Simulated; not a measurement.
# Ta2Ni: a trial structure relaxed, part 2 of 3

Aim: relax Ta2Ni from this start, cubic Laves (C15) type (Fd-3m, No. 227), and see where it ends.

DFT PBE, scalar-relativistic, plane waves, PAW. The steps go on from the part before.

### 3 A loose first relaxation

The input, input.yaml:

```yaml
crystal:
  lattice:
    - [0.0, 3.6594633205, 3.6594633205]
    - [3.6594633205, 0.0, 3.6594633205]
    - [3.6594633205, 3.6594633205, 0.0]
  atoms:
    - { symbol: Ta, position: [0.625, 0.625, 0.625] }
    - { symbol: Ta, position: [0.125, 0.625, 0.625] }
    - { symbol: Ta, position: [0.625, 0.625, 0.125] }
    - { symbol: Ta, position: [0.625, 0.125, 0.625] }
    - { symbol: Ni, position: [0.0, 0.0, 0.0] }
    - { symbol: Ni, position: [0.25, 0.25, 0.25] }
basis:
  ecutwfc: 420
kpoints:
  mp_grid: { grid: [4, 4, 4] }
hamiltonian:
  xc: pbe
scf:
  occupations: { method: gaussian, width: 0.1 }
  lower_state_search: "off"
output:
  forces: true
  stress: true
  eigenvalues: true
relax:
  adjacent_minimum: "off"
  f_tol: 0.04
  max_steps: 70
  cell: { stress_tol: 0.4 }
```

Command:

```bash
$ dft run input.yaml --threads 1 --pin off --max-ram 2560MiB --backend cpu --events-out ev --progress --plain --runs-dir out
```

The program printed:

```text
Warning: RAYON_NUM_THREADS=1 ignored (pool sized by the plan → 1); use --threads N
Engine: dft, aarch64-unknown-linux-gnu
Pseudopotentials: kind: paw
Pseudopotential: Ta, paw, valence charge 13, recommended cutoff 420 eV (normal), Ta.paw
Pseudopotential: Ni, paw, valence charge 18, recommended cutoff 420 eV (normal), Ni.paw
Functional definition: PBE
  parameter kappa = 0.804
  parameter beta = 0.06672455060314922
  exchange = pbe_x(kappa = kappa, mu = beta*pi^2/3)
  correlation = pbe_c(beta = beta)
Crystal: 6 atoms, lattice volume = 98.013 Å³
Basis set: ecut = 420 eV, 1917 PW (Γ), exchange–correlation on 72×72×72 points (8 copies of the dense FFT grid, shifted against one another)
Bands: 53, of which v1, the nominal top of the filled ones, is band 44 counted from 1 (43 counted from 0)
Symmetry: 48 space group operations
Space group: Fd-3m (ITA 227), of the structure as read, at distance tolerance 4.6e-5 Å
k-points: 8 of 64
Non-local potential: Ta, projectors of the file, l = 0: 3, l = 1: 2, l = 2: 2, l = 3: 1
Non-local potential: Ni, projectors of the file, l = 0: 3, l = 1: 2, l = 2: 3, l = 3: 1
PAW form: soft (Blöchl's): semilocal exchange-correlation on the pseudo side does not see the compensation charge
PAW one-centre angular grid: Ta, 590 points (default); XC on 64 Gauss nodes
PAW one-centre angular grid: Ni, 590 points (default); XC on 64 Gauss nodes
Initial density: superposition of atomic densities (neutral atoms: chi_scale 0, normalization atom), corrected by the library's trained network
Initial wavefunctions: pseudopotential atomic-orbital guess
Functional: x = pbe(κ = 0.804, μ = 0.2195149727645171), c = pbe(β = 0.06672455060314922)
SCF iter   1: F=—  HF=-51404.288983 eV  |F-HF|=—  |Δ(HF+E_count)|=         —  Δρ=3.14e-2  dr2=8.81e-1  ethr=1.77e-3  ⟨swp⟩=5.5  Hψ=1406  notcnv=0
preconditioner: auto → Kerker (q_TF=auto, 2.680 Å⁻¹)  [metal: Δε(μ)=0.059 eV  Ē_g=4.336 eV  σ=0.100 eV  W_gap=0.32  n_scr=26 (ndim 8)  ℏωp=23.7 eV  f_vac=0.000  D(μ)=9.37/eV (n_scr^D=112)]
SCF iter   2: F=—  HF=-51404.256807 eV  |F-HF|=—  |Δ(HF+E_count)|=   3.22e-2  Δρ=1.28e-2  dr2=1.66e-1  ethr=1.00e-3  ⟨swp⟩=2.0  Hψ=534  notcnv=0  defer=3
SCF iter   3: F=—  HF=-51404.248704 eV  |F-HF|=—  |Δ(HF+E_count)|=   8.10e-3  Δρ=2.33e-3  dr2=6.45e-3  ethr=1.89e-4  ⟨swp⟩=1.0  Hψ=404  notcnv=0  defer=3
SCF iter   4: F=—  HF=-51404.248431 eV  |F-HF|=—  |Δ(HF+E_count)|=   2.73e-4  Δρ=3.23e-4  dr2=5.60e-5  ethr=7.33e-6  ⟨swp⟩=1.2  Hψ=408  notcnv=0  defer=3
SCF iter   5: F=—  HF=-51404.248420 eV  |F-HF|=—  |Δ(HF+E_count)|=   1.14e-5  Δρ=9.49e-5  dr2=7.41e-6  ethr=6.36e-8  ⟨swp⟩=2.0  Hψ=754  notcnv=0  defer=3
SCF iter   6: F=—  HF=-51404.248420 eV  |F-HF|=—  |Δ(HF+E_count)|=   1.70e-7  Δρ=2.01e-5  dr2=4.10e-7  ethr=8.42e-9  ⟨swp⟩=1.0  Hψ=404  notcnv=0  defer=3
SCF iter   7: F=-51404.248420 eV  HF=-51404.248420 eV  |F-HF|=6.51e-8  |Δ(HF+E_count)|=   7.36e-8  Δρ=8.23e-6  dr2=9.55e-8  ethr=1.14e-10  ⟨swp⟩=9.1  Hψ=1856  notcnv=0
SCF 1 converged in 7 iterations: F = -51404.248420 eV  dr2 = 9.55e-8
relax step   1: F+E_penalty+E_count = -51404.24842014 eV  Δ(F+E_penalty+E_count) = +0.000e0 eV  max|allowed force component| = 1.079e-17 eV/Å  Δτ_max = 0.0000 Å  P = +12.695 GPa  Ω = 98.013 Å³  (7 SCF iters, dr2 threshold 1.00e-7 eV, accepted)
Crystal: 6 atoms, lattice volume = 112.259 Å³
Basis set: ecut = 420 eV, 2133 PW (Γ), exchange–correlation on 72×72×72 points (8 copies of the dense FFT grid, shifted against one another)
Initial density: handed on by an earlier stage of this run
Initial wavefunctions: those handed on with the density
SCF iter   1: F=—  HF=-51404.775739 eV  |F-HF|=—  |Δ(HF+E_count)|=         —  Δρ=7.48e-2  dr2=7.01e0  ethr=3.10e-3  ⟨swp⟩=9.2  Hψ=1804  notcnv=0
preconditioner: auto → Kerker (q_TF=auto, 2.620 Å⁻¹)  [metal: Δε(μ)=0.049 eV  Ē_g=4.027 eV  σ=0.100 eV  W_gap=0.27  n_scr=26 (ndim 8)  ℏωp=22.2 eV  f_vac=0.000  D(μ)=8.58/eV (n_scr^D=112)]
SCF iter   2: F=—  HF=-51404.426092 eV  |F-HF|=—  |Δ(HF+E_count)|=   3.50e-1  Δρ=1.79e-2  dr2=6.83e-1  ethr=3.10e-3  ⟨swp⟩=2.0  Hψ=530  notcnv=0  defer=11
SCF iter   3: F=—  HF=-51404.370199 eV  |F-HF|=—  |Δ(HF+E_count)|=   5.59e-2  Δρ=3.14e-3  dr2=2.91e-2  ethr=7.76e-4  ⟨swp⟩=2.0  Hψ=421  notcnv=0  defer=15
SCF iter   4: F=—  HF=-51404.368709 eV  |F-HF|=—  |Δ(HF+E_count)|=   1.49e-3  Δρ=2.25e-3  dr2=3.69e-3  ethr=3.31e-5  ⟨swp⟩=1.8  Hψ=506  notcnv=0  defer=15
SCF iter   5: F=—  HF=-51404.368295 eV  |F-HF|=—  |Δ(HF+E_count)|=   4.14e-4  Δρ=1.05e-3  dr2=1.61e-3  ethr=4.20e-6  ⟨swp⟩=2.0  Hψ=669  notcnv=0  defer=15
SCF iter   6: F=—  HF=-51404.368195 eV  |F-HF|=—  |Δ(HF+E_count)|=   9.96e-5  Δρ=2.40e-4  dr2=5.24e-5  ethr=1.83e-6  ⟨swp⟩=1.0  Hψ=404  notcnv=0  defer=15
SCF iter   7: F=—  HF=-51404.368200 eV  |F-HF|=—  |Δ(HF+E_count)|=   4.79e-6  Δρ=1.69e-4  dr2=2.86e-5  ethr=5.96e-8  ⟨swp⟩=2.0  Hψ=616  notcnv=0  defer=17
SCF iter   8: F=-51404.368198 eV  HF=-51404.368199 eV  |F-HF|=4.93e-7  |Δ(HF+E_count)|=   1.46e-6  Δρ=2.29e-5  dr2=4.12e-7  ethr=6.82e-10  ⟨swp⟩=10.4  Hψ=2145  notcnv=0
SCF 2 converged in 8 iterations: F = -51404.368198 eV  dr2 = 4.12e-7
relax step   2: F+E_penalty+E_count = -51404.36819812 eV  Δ(F+E_penalty+E_count) = -1.198e-1 eV  max|allowed force component| = 3.301e-18 eV/Å  Δτ_max = 0.0000 Å  P = -7.715 GPa  Ω = 112.259 Å³  energy of the carried Pulay correction = -5.055e-3 eV  (8 SCF iters, dr2 threshold 6.00e-7 eV, accepted)
Crystal: 6 atoms, lattice volume = 106.413 Å³
Basis set: ecut = 420 eV, 2085 PW (Γ), exchange–correlation on 72×72×72 points (8 copies of the dense FFT grid, shifted against one another)
iter 1 solved again at ethr=1.48e-3 eV; its pass at ethr=3.10e-3 eV (dr2=1.30e0 eV) is discarded
SCF iter   1: F=—  HF=-51404.590500 eV  |F-HF|=—  |Δ(HF+E_count)|=         —  Δρ=3.34e-2  dr2=1.31e0  ethr=1.48e-3  ⟨swp⟩=1.0  Hψ=1867  notcnv=0
preconditioner: auto → Kerker (q_TF=auto, 2.643 Å⁻¹)  [metal: Δε(μ)=0.079 eV  Ē_g=3.950 eV  σ=0.100 eV  W_gap=0.40  n_scr=26 (ndim 8)  ℏωp=22.8 eV  f_vac=0.000  D(μ)=7.80/eV (n_scr^D=88)]
SCF iter   2: F=—  HF=-51404.547889 eV  |F-HF|=—  |Δ(HF+E_count)|=   4.26e-2  Δρ=1.40e-2  dr2=2.77e-1  ethr=1.48e-3  ⟨swp⟩=1.9  Hψ=440  notcnv=0
SCF iter   3: F=—  HF=-51404.533531 eV  |F-HF|=—  |Δ(HF+E_count)|=   1.44e-2  Δρ=3.42e-3  dr2=1.66e-2  ethr=3.14e-4  ⟨swp⟩=1.0  Hψ=424  notcnv=0
SCF iter   4: F=—  HF=-51404.532889 eV  |F-HF|=—  |Δ(HF+E_count)|=   6.41e-4  Δρ=4.77e-4  dr2=2.20e-4  ethr=1.89e-5  ⟨swp⟩=1.0  Hψ=424  notcnv=0
SCF iter   5: F=—  HF=-51404.532880 eV  |F-HF|=—  |Δ(HF+E_count)|=   9.52e-6  Δρ=6.53e-5  dr2=2.72e-6  ethr=2.50e-7  ⟨swp⟩=2.0  Hψ=680  notcnv=0
SCF iter   6: F=—  HF=-51404.532881 eV  |F-HF|=—  |Δ(HF+E_count)|=   1.05e-6  Δρ=2.02e-5  dr2=1.10e-6  ethr=6.82e-10  ⟨swp⟩=7.4  Hψ=2073  notcnv=0
SCF iter   7: F=-51404.532881 eV  HF=-51404.532881 eV  |F-HF|=6.53e-8  |Δ(HF+E_count)|=   2.02e-7  Δρ=9.37e-6  dr2=7.21e-8  ethr=6.82e-10  ⟨swp⟩=4.6  Hψ=1534  notcnv=0
SCF 3 converged in 7 iterations: F = -51404.532881 eV  dr2 = 7.21e-8
relax step   3: F+E_penalty+E_count = -51404.53288069 eV  Δ(F+E_penalty+E_count) = -1.647e-1 eV  max|allowed force component| = 7.132e-18 eV/Å  Δτ_max = 0.0000 Å  P = -0.888 GPa  Ω = 106.413 Å³  energy of the carried Pulay correction = -3.065e-3 eV  (7 SCF iters, dr2 threshold 6.00e-7 eV, accepted)
Crystal: 6 atoms, lattice volume = 105.697 Å³
iter 1 solved again at ethr=2.53e-5 eV; its pass at ethr=3.10e-3 eV (dr2=2.23e-2 eV) is discarded
SCF iter   1: F=—  HF=-51404.535974 eV  |F-HF|=—  |Δ(HF+E_count)|=         —  Δρ=4.06e-3  dr2=1.97e-2  ethr=2.53e-5  ⟨swp⟩=1.5  Hψ=1446  notcnv=0
preconditioner: auto → Kerker (q_TF=auto, 2.646 Å⁻¹)  [metal: Δε(μ)=0.085 eV  Ē_g=4.048 eV  σ=0.100 eV  W_gap=0.45  n_scr=26 (ndim 8)  ℏωp=22.8 eV  f_vac=0.000  D(μ)=8.42/eV (n_scr^D=112)]
SCF iter   2: F=—  HF=-51404.535170 eV  |F-HF|=—  |Δ(HF+E_count)|=   8.04e-4  Δρ=1.74e-3  dr2=4.19e-3  ethr=2.24e-5  ⟨swp⟩=1.0  Hψ=424  notcnv=0
SCF iter   3: F=—  HF=-51404.534943 eV  |F-HF|=—  |Δ(HF+E_count)|=   2.27e-4  Δρ=1.45e-4  dr2=4.05e-5  ethr=4.77e-6  ⟨swp⟩=1.0  Hψ=424  notcnv=0
SCF iter   4: F=—  HF=-51404.534947 eV  |F-HF|=—  |Δ(HF+E_count)|=   3.70e-6  Δρ=1.08e-4  dr2=6.64e-6  ethr=4.60e-8  ⟨swp⟩=2.0  Hψ=766  notcnv=0
iter 5 did not close the SCF: its close was put off for the readings that it lacked (scf_convergence_deferred on its scf_iter line)
SCF iter   5: F=-51404.534945 eV  HF=-51404.534946 eV  |F-HF|=1.88e-7  |Δ(HF+E_count)|=   1.49e-6  Δρ=1.43e-5  dr2=1.74e-7  ethr=7.54e-9  ⟨swp⟩=2.0  Hψ=573  notcnv=0
SCF iter   6: F=-51404.534946 eV  HF=-51404.534946 eV  |F-HF|=4.24e-8  |Δ(HF+E_count)|=   1.10e-7  Δρ=3.39e-6  dr2=3.56e-8  ethr=1.97e-10  ⟨swp⟩=2.4  Hψ=1602  notcnv=0
SCF 4 converged in 6 iterations: F = -51404.534946 eV  dr2 = 3.56e-8
relax step   4: F+E_penalty+E_count = -51404.53494551 eV  Δ(F+E_penalty+E_count) = -2.065e-3 eV  max|allowed force component| = 3.084e-18 eV/Å  Δτ_max = 0.0000 Å  P = +0.083 GPa  Ω = 105.697 Å³  energy of the carried Pulay correction = -2.814e-3 eV  (6 SCF iters, dr2 threshold 6.00e-7 eV, accepted)
Initial wavefunctions: pseudopotential atomic-orbital guess (no wavefunctions were taken with the density)
iter 1 solved again at ethr=8.03e-7 eV; its pass at ethr=3.10e-3 eV (dr2=7.07e-4 eV) is discarded
SCF iter   1: F=—  HF=-51404.536434 eV  |F-HF|=—  |Δ(HF+E_count)|=         —  Δρ=7.96e-4  dr2=1.69e-5  ethr=8.03e-7  ⟨swp⟩=3.0  Hψ=2322  notcnv=0
preconditioner: auto → Kerker (q_TF=auto, 2.646 Å⁻¹)  [metal: Δε(μ)=0.076 eV  Ē_g=4.057 eV  σ=0.100 eV  W_gap=0.40  n_scr=26 (ndim 8)  ℏωp=22.8 eV  f_vac=0.000  D(μ)=8.57/eV (n_scr^D=112)]
SCF iter   2: F=—  HF=-51404.537794 eV  |F-HF|=—  |Δ(HF+E_count)|=   1.36e-3  Δρ=4.05e-4  dr2=4.50e-6  ethr=1.92e-8  ⟨swp⟩=1.1  Hψ=426  notcnv=0
SCF iter   3: F=—  HF=-51404.538266 eV  |F-HF|=—  |Δ(HF+E_count)|=   4.72e-4  Δρ=8.26e-6  dr2=3.21e-8  ethr=5.12e-9  ⟨swp⟩=2.0  Hψ=703  notcnv=0
SCF iter   4: F=—  HF=-51404.538266 eV  |F-HF|=—  |Δ(HF+E_count)|=   1.38e-9  Δρ=2.09e-6  dr2=4.00e-9  ethr=3.64e-11  ⟨swp⟩=2.0  Hψ=747  notcnv=0
iter 5 did not close the SCF: its close was put off for the readings that it lacked (scf_convergence_deferred on its scf_iter line)
SCF iter   5: F=-51404.538266 eV  HF=-51404.538266 eV  |F-HF|=1.64e-9  |Δ(HF+E_count)|=  8.15e-10  Δρ=1.25e-6  dr2=1.60e-9  ethr=4.55e-12  ⟨swp⟩=2.1  Hψ=621  notcnv=0
SCF iter   6: F=-51404.538266 eV  HF=-51404.538266 eV  |F-HF|=7.28e-12  |Δ(HF+E_count)|=  2.91e-11  Δρ=1.16e-7  dr2=1.44e-11  ethr=1.82e-12  ⟨swp⟩=2.4  Hψ=1281  notcnv=0
SCF 5 converged in 6 iterations: F = -51404.538266 eV  dr2 = 1.44e-11
relax step   5: F+E_penalty+E_count = -51404.53826620 eV  Δ(F+E_penalty+E_count) = -3.321e-3 eV  max|allowed force component| = 2.313e-18 eV/Å  Δτ_max = 0.0000 Å  P = +0.105 GPa  Ω = 105.697 Å³  stress off target by 1.05e-1 GPa  SCF on the basis re-selected at this cell (its energy is not comparable with the rows above)  (6 SCF iters)
basis re-selected at this cell: Δ(F+E_penalty+E_count) = -3.321e-3 eV, ΔP = +0.022 GPa vs the last step (what re-selecting the basis moved, of the pressure what is left beyond the Pulay correction that the steps carried, after the strain that the cell walked since its last selection, with what the two solves' SCF thresholds leave and, on support functions, any second-order correction that the steps lacked; it is no measure of the basis error at this ecutwfc). This SCF's stress stands 1.05e-1 GPa from its target on what of the cell is left free (relax.cell.stress_tol is 4.00e-1 GPa) and its largest allowed force component is 2.31e-18 eV/Å (relax.f_tol is 4.00e-2 eV/Å): within both
SCF converged after 6 iterations
Free energy (F): -51404.538266 eV
Harris-Foulkes:  -51404.538266 eV  (|F-HF|=7.28e-12)
Internal energy: -51404.495426 eV  (E = F + TS)
E sigma→0 (E₀):  -51404.516846 eV
Entropy (-TS):   -0.042840 eV (-7.140 meV/atom)
Fermi energy:    16.166515 eV
--- Per-component energies (eV) ---
  E_band       = -1184.634118
  E_kinetic    = 2027.222313
  E_local      = -10854.045609  (includes V_loc(G=0)·N_el)
  E_nonlocal   = 1343.595028
  E_hartree    = 4421.958714
  E_xc         = -1038.924343
  E_vxc        = -1028.794669  (∫ρ·V_xc dr)
  E_paw        = -36854.425764  (= ΣΔE_a)
  E_vpaw       = -1516.530370  (= ΣTr[D̂ρ^β])
  E_aug_tail   = 0.001580  (compensation charges beyond the density's cutoff)
  E_ewald      = -10449.877345
  E_smearing   = -0.042840  (= −TS)
  E_closure    = -0.000000  (closes the sum)
  Σ components = -51404.538266   (vs F -51404.538266, Δ=0.00e0)
--- Forces (eV/Å), atoms counted from 1 ---
  atom   1  Ta     0.00000000    -0.00000000     0.00000000
  atom   2  Ta     0.00000000    -0.00000000    -0.00000000
  atom   3  Ta    -0.00000000     0.00000000     0.00000000
  atom   4  Ta    -0.00000000     0.00000000    -0.00000000
  atom   5  Ni    -0.00000000    -0.00000000     0.00000000
  atom   6  Ni     0.00000000     0.00000000     0.00000000
  max |Σ_I F_I| component: 1.45e-18 eV/Å
--- Stress (GPa, compression-positive) ---
        0.105023       0.000000       0.000000
        0.000000       0.105023       0.000000
        0.000000       0.000000       0.105023
  P = ⅓ Tr σ = 0.1050 GPa (1.050 kbar)
--- Band table (eV; the first three rows and the last of 8) ---
  k-point 0: bands = ["-86.6848", "-86.6844", "-51.3233", "-51.0710", "-51.0710", "-51.0710", "-47.0741", "-47.0741", "-47.0741", "-47.0718", "-47.0718", "-47.0718", "-19.3849", "-18.3817", "-18.3817", "-18.3817", "-18.0728", "-18.0728", "-17.2329", "-17.2329", "-17.2329", "-16.8791", "-16.8791", "-16.8791", "8.4066", "10.5698", "12.3787", "12.3787", "12.3787", "13.3041", "13.3041", "13.3041", "14.2959", "14.2959", "14.4905", "14.4905", "14.7638", "14.7638", "14.7638", "15.2270", "15.2270", "15.2270", "15.2929", "15.2929", "18.2935", "19.0341", "19.0341", "19.0341", "20.1693", "20.1693", "20.1693", "20.2889", "20.2889"]
  k-point 1: bands = ["-86.6848", "-86.6845", "-51.2974", "-51.0978", "-51.0709", "-51.0709", "-47.0742", "-47.0742", "-47.0739", "-47.0719", "-47.0717", "-47.0717", "-19.1944", "-18.3103", "-18.3007", "-18.3007", "-18.0103", "-18.0103", "-17.3655", "-17.3655", "-17.2327", "-17.2112", "-16.9136", "-16.9136", "9.1234", "11.0981", "12.5534", "12.7646", "12.7646", "12.7857", "13.6668", "13.6668", "14.5043", "14.5043", "14.5546", "14.5546", "14.6483", "14.7897", "14.7897", "15.1879", "15.1879", "15.2363", "15.5000", "15.5000", "17.2616", "17.8777", "17.8777", "18.2607", "19.2932", "19.2932", "20.0218", "20.1344", "20.3540"]
  k-point 2: bands = ["-86.6847", "-86.6845", "-51.2612", "-51.1349", "-51.0709", "-51.0709", "-47.0742", "-47.0742", "-47.0738", "-47.0720", "-47.0716", "-47.0716", "-18.9829", "-18.2405", "-18.2405", "-17.9555", "-17.8466", "-17.7617", "-17.7617", "-17.6760", "-17.6760", "-17.2326", "-16.9353", "-16.9353", "10.2718", "11.4984", "11.8942", "13.1393", "13.1393", "13.2441", "14.1746", "14.1746", "14.4663", "14.4663", "14.7414", "14.7414", "14.8290", "14.9298", "14.9298", "15.1173", "15.2287", "15.2287", "16.0094", "16.1185", "16.1185", "16.5949", "17.0581", "17.0581", "17.8226", "17.8226", "19.8841", "20.2562", "20.2562"]
  k-point 7: bands = ["-86.6846", "-86.6846", "-51.1984", "-51.1984", "-51.0708", "-51.0708", "-47.0744", "-47.0744", "-47.0729", "-47.0729", "-47.0715", "-47.0715", "-18.5087", "-18.5087", "-18.0999", "-18.0999", "-17.7818", "-17.7818", "-17.7641", "-17.7641", "-17.4147", "-17.4147", "-17.0921", "-17.0921", "11.9932", "11.9932", "12.2800", "12.2800", "13.8728", "13.8728", "13.9117", "13.9117", "14.3959", "14.3959", "14.4318", "14.4318", "14.8262", "14.8262", "14.8923", "14.8923", "15.1484", "15.1484", "15.8218", "15.8218", "16.5154", "16.5154", "16.7485", "16.7485", "17.9936", "17.9936", "18.3792", "18.3792", "19.4813"]
--- Relaxed structure (4 steps of the walk, 4 accepted, 1 SCFs on fresh bases) ---
  F+E_penalty+E_count = -51404.53826620 eV   max|allowed force component| = 2.313e-18 eV/Å   (the final SCF, on the basis selected at the relaxed cell)
  cell:  # Å, volume = 105.6965 Å³
    - [-1.640072873088268e-34, 3.7526975400388918, 3.7526975400388918]
    - [3.7526975400388918, -3.025377144531757e-34, 3.7526975400388918]
    - [3.7526975400388918, 3.7526975400388918, -7.722673237357378e-34]
  atoms:
    - { symbol: Ta, position: [0.6250000000000001, 0.6250000000000001, 0.6250000000000001] }
    - { symbol: Ta, position: [0.12499999999999989, 0.6250000000000001, 0.625] }
    - { symbol: Ta, position: [0.6250000000000001, 0.6250000000000001, 0.12499999999999989] }
    - { symbol: Ta, position: [0.6250000000000001, 0.12499999999999989, 0.625] }
    - { symbol: Ni, position: [9.793939273780654e-35, -1.7070010118039826e-34, -9.783731602603788e-35] }
    - { symbol: Ni, position: [0.25, 0.25, 0.25] }
```

It took 20 s on 1 thread of Arm Neoverse V1, shared host; peak memory 0.38 GiB.

Step by step:

```csv
step,energy from step 1 (eV/cell),largest force component (eV/Å),pressure (GPa),volume (Å³)
1,0.0000,0.0000,12.70,98.01
2,-0.1198,0.0000,-7.71,112.26
3,-0.2845,0.0000,-0.89,106.41
4,-0.2865,0.0000,0.08,105.70
5,-0.2898,0.0000,0.11,105.70
```

Step 1 is the start. Step 5 repeats the geometry before it on a plane-wave basis chosen anew for that cell, so its energy need not be comparable with the rows above.

Lengths and angles in the start's conventional setting:

|  | before | after | change |
| --- | --- | --- | --- |
| a (Å) | 7.319 | 7.505 | +2.5 % |
| b (Å) | 7.319 | 7.505 | +2.5 % |
| c (Å) | 7.319 | 7.505 | +2.5 % |
| volume (Å³/atom) | 16.34 | 17.62 | +7.8 % |
| shortest distance (Å) | 2.588 | 2.654 | +2.5 % |
| space group (0.01 Å) | Fd-3m | Fd-3m | same |

Forces and stress were held to the start's 48 operations: a distortion of lower symmetry was not tested.

(Continued in part 3 of 3.)
